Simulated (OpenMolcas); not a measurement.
# C: a chain of runs

Aim: a series of 9 runs (UHF/def2-TZVP, CASSCF(4,4)/def2-TZVP, CASPT2(4,4)/def2-TZVP, CASPT2[IPEA 0](4,4)/def2-TZVP, SC-NEVPT2(4,4)/def2-TZVP, PC-NEVPT2(4,4)/def2-TZVP, MC-PDFT[tPBE](4,4)/def2-TZVP, MC-PDFT[ftPBE](4,4)/def2-TZVP, and more) of C. 

Program for the calculation: OpenMolcas 26.06.

52 further runs of the same task are left out: 52 set aside as unsound or not needed.

## (1) The energy at UHF/def2-TZVP (run 1)

Contents of mol.xyz:

```xyz
1

C      0.000000     0.000000     0.000000
```

Contents of step1.inp:

```
&GATEWAY
 BASLIB=$CurrDir
 COORD=mol.xyz
 BASIS=def2-TZVP
 GROUP=NoSym

&SEWARD

&SCF
 UHF
 SPIN=3
 PRORBITALS=1
```

The basis set def2-TZVP is read from a file made from the Basis Set Exchange's data (not shown).

Command:

```console
$ export MOLCAS_MEM=1860
$ pymolcas step1.inp > step1.log
```

Log:

```text
--- Start Module: gateway ---
[...]
--- Stop Module: gateway /rc=_RC_ALL_IS_WELL_ ---
--- Start Module: seward ---
[...]
      Basis functions           31
--- Stop Module: seward /rc=_RC_ALL_IS_WELL_ ---
--- Start Module: scf ---
[...]
       Convergence after  19 Iterations
[...]
::    Total SCF energy                                -37.6924788288
[...]
      Total spin, S                                     1.0033232183
[...]
      Total electronic charge=    6.000000
      Total            charge=   -0.000000
[...]
      Dipole Moment (debye):
      Origin of the operator (angstrom)=    0.0000    0.0000    0.0000
                   X= -5.3927E-17               Y=  3.6594E-15               Z= -2.4674E-15           Total=  4.4138E-15
      Quadrupole Moment (debye*angstrom):
[...]
--- Stop Module: scf /rc=_RC_ALL_IS_WELL_ ---
[...]
```

Run time: 2.4 s. Hardware: 1 thread of Intel Xeon Platinum 8259CL at 2.50GHz (Skylake/Cascade Lake), shared host; peak memory 0.37 GiB.

## (2) The C atom: the energy at CASSCF(4,4)/def2-TZVP (run 2)

mol.xyz is that of step 1.

Contents of step2.input:

```
* C CASSCF
>>> EXPORT MOLCAS_PRINT=2

&GATEWAY
  BasLib
  $CurrDir
  Coord
  mol.xyz
  Basis
  def2-TZVP
  Group
  NoSym

&SEWARD

&RASSCF
  FileOrb
  $CurrDir/step1.UnaOrb
  Spin
  3
  Nactel
  4 0 0
  Inactive
  1
  Ras2
  4
  OrbListing
  NoCore
```

The basis set def2-TZVP is read from a file made from the Basis Set Exchange's data (not shown).

Command:

```console
$ export MOLCAS_MEM=1860
$ pymolcas step2.input > step2.log
```

Log:

```text
--- Start Module: gateway ---
[...]
--- Stop Module: gateway /rc=_RC_ALL_IS_WELL_ ---
--- Start Module: seward ---
[...]
      Basis functions           31
--- Stop Module: seward /rc=_RC_ALL_IS_WELL_ ---
--- Start Module: rasscf ---
[...]
      Number of active orbitals                  4
[...]
      Spin quantum number                      1.0
[...]
      Active orbitals                            4
[...]
      Number of CSFs                            15
[...]
      Number of root(s) required                 1
[...]
      Convergence after  9 iterations
[...]
      printout of CI-coefficients larger than  0.05 for root  1
      energy=     -37.697550
      conf/sym  1111     Coeff  Weight
             1  2uu0   0.99598 0.99198
             6  uduu   0.05995 0.00359
      Natural orbitals and occupation numbers for root  1
      sym 1:   1.991142   1.000000   1.000000   0.008858
      ************************************************************************************************************************
      *                                                    Final results                                                     *
[...]
::    RASSCF root number  1 Total energy:    -37.69754979
[...]
      Total electronic charge=    6.000000
      Total            charge=   -0.000000
[...]
      Dipole Moment (debye):
      Origin of the operator (angstrom)=    0.0000    0.0000    0.0000
                   X=  2.9743E-14               Y= -7.0052E-13               Z= -4.3049E-13           Total=  8.2276E-13
      Quadrupole Moment (debye*angstrom):
[...]
--- Stop Module: rasscf /rc=_RC_ALL_IS_WELL_ ---
[...]
```

It took 2.4 s on 1 thread of Intel Xeon Platinum 8259CL at 2.50GHz (Skylake/Cascade Lake), shared host; peak memory 0.37 GiB.

Run 3 isn't shown in full; the table further down has it.

## (3) The C atom: the energy at CASPT2[IPEA 0](4,4)/def2-TZVP (run 4)

mol.xyz is that of step 2.

Contents of step4.input:

```
&GATEWAY
  BasLib=$CurrDir
  Coord=mol.xyz
  Basis=def2-TZVP
  Group=NoSym

&SEWARD

&RASSCF
  FileOrb=$CurrDir/step2.RasOrb
  Spin=3
  Nactel=4 0 0
  Inactive=1
  Ras2=4
  OrbListing=NoCore

&CASPT2
  IPEA=0
  Imaginary=0.1
  Frozen=1
```

The basis set def2-TZVP is read from a file made from the Basis Set Exchange's data (not shown).

Command:

```console
$ export MOLCAS_MEM=1860
$ pymolcas step4.input > step4.log
```

Log:

```text
--- Start Module: gateway ---
[...]
--- Stop Module: gateway /rc=_RC_ALL_IS_WELL_ ---
[...]
      Basis functions           31
[...]
--- Start Module: rasscf ---
[...]
      Number of active orbitals                  4
[...]
      Spin quantum number                      1.0
[...]
      Active orbitals                            4
[...]
      Number of CSFs                            15
[...]
      Number of root(s) required                 1
[...]
      Convergence after  4 iterations
[...]
      printout of CI-coefficients larger than  0.05 for root  1
      energy=     -37.697550
      conf/sym  1111     Coeff  Weight
             1  2uu0   0.99598 0.99198
             6  uduu   0.05995 0.00359
      Natural orbitals and occupation numbers for root  1
      sym 1:   1.991142   1.000000   1.000000   0.008858
      ************************************************************************************************************************
      *                                                    Final results                                                     *
[...]
::    RASSCF root number  1 Total energy:    -37.69754979
[...]
      Total electronic charge=    6.000000
      Total            charge=   -0.000000
[...]
      Dipole Moment (debye):
      Origin of the operator (angstrom)=    0.0000    0.0000    0.0000
                   X=  2.7811E-14               Y= -1.6600E-13               Z= -4.6156E-13           Total=  4.9129E-13
      Quadrupole Moment (debye*angstrom):
[...]
--- Stop Module: rasscf /rc=_RC_ALL_IS_WELL_ ---
--- Start Module: caspt2 ---
[...]
 ###    WARNING: User changed nr of frozen orbitals.                         ###
 ###############################################################################
[...]
      E2 (Variational):          -0.0693446350
      Total energy:             -37.7668944268
[...]
      Reference weight:           0.97045
[...]
::    CASPT2 Root  1     Total energy:    -37.76689443
[...]
--- Stop Module: caspt2 /rc=_RC_ALL_IS_WELL_ ---
[...]
```

It took 2.2 s on 1 thread of Intel Xeon Platinum 8259CL at 2.50GHz (Skylake/Cascade Lake), shared host; peak memory 0.37 GiB.

Runs 5 to 8 aren't shown in full; the table further down has their settings and results.

## (4) The C atom: the energy at MRCI(4,4)/def2-TZVP (run 9)

mol.xyz is that of step 3.

Contents of step9.input:

```
&GATEWAY
 BasLib = $CurrDir
 Coord = mol.xyz
 Basis = def2-TZVP
 Group = NoSym

&SEWARD

&RASSCF
 FileOrb = $CurrDir/step2.RasOrb
 Spin = 3
 Nactel = 4 0 0
 Inactive = 1
 Ras2 = 4
 OrbListing = NoCore

&MOTRA
 LumOrb
 Frozen = 1

&GUGA
 Electrons = 4
 Spin = 3
 Inactive = 0
 Active = 4
 CIAll = 1

&MRCI
 SDCI
```

The basis set def2-TZVP is read from a file made from the Basis Set Exchange's data (not shown).

Run the same way, it converges to -37.77956 Eh (log not shown).

## (5) The series

| run | level | active rule | inactive | energy (Eh) | dipole moment (D) of the reference | wall time |
| --- | --- | --- | --- | --- | --- | --- |
| 1 | UHF/def2-TZVP | – | – | -37.692479 | 0.00 | 2.4 s |
| 2 | CASSCF(4,4)/def2-TZVP | full valence | 1 | -37.697550 | 0.00 | 2.4 s |
| 3 | CASPT2(4,4)/def2-TZVP | full valence | 1 | -37.761985 | 0.00 | 2.3 s |
| 4 | CASPT2[IPEA 0](4,4)/def2-TZVP | full valence | 1 | -37.766894 | 0.00 | 2.2 s |
| 5 | SC-NEVPT2(4,4)/def2-TZVP | full valence | 1 | -37.755304 | 0.00 | 2.3 s |
| 6 | PC-NEVPT2(4,4)/def2-TZVP | full valence | 1 | -37.755511 | 0.00 | 2.2 s |
| 7 | MC-PDFT[tPBE](4,4)/def2-TZVP | full valence | 1 | -37.789604 | 0.00 | 2.5 s |
| 8 | MC-PDFT[ftPBE](4,4)/def2-TZVP | full valence | 1 | -37.803383 | 0.00 | 2.5 s |
| 9 | MRCI(4,4)/def2-TZVP | full valence | 1 | -37.779561 | 0.00 | 2.5 s |

## (6) Outcome

| quantity | value |
| --- | --- |
| C atom, run 9: total energy | -37.77956 Eh |
| C atom, run 9: dipole moment (CASSCF density) | 0.00 D |

Below the UHF energy at the same shape and in the same basis (def2-TZVP): CASSCF(4,4) -5.1 mEh; CASPT2(4,4) -69.5 mEh; CASPT2[IPEA 0](4,4) -74.4 mEh; SC-NEVPT2(4,4) -62.8 mEh; PC-NEVPT2(4,4) -63.0 mEh; MRCI(4,4) -87.1 mEh. Active-space methods hold only the correlation inside their space unless a perturbation or CI step follows. All runs together took 21 s, the longest 2.5 s.
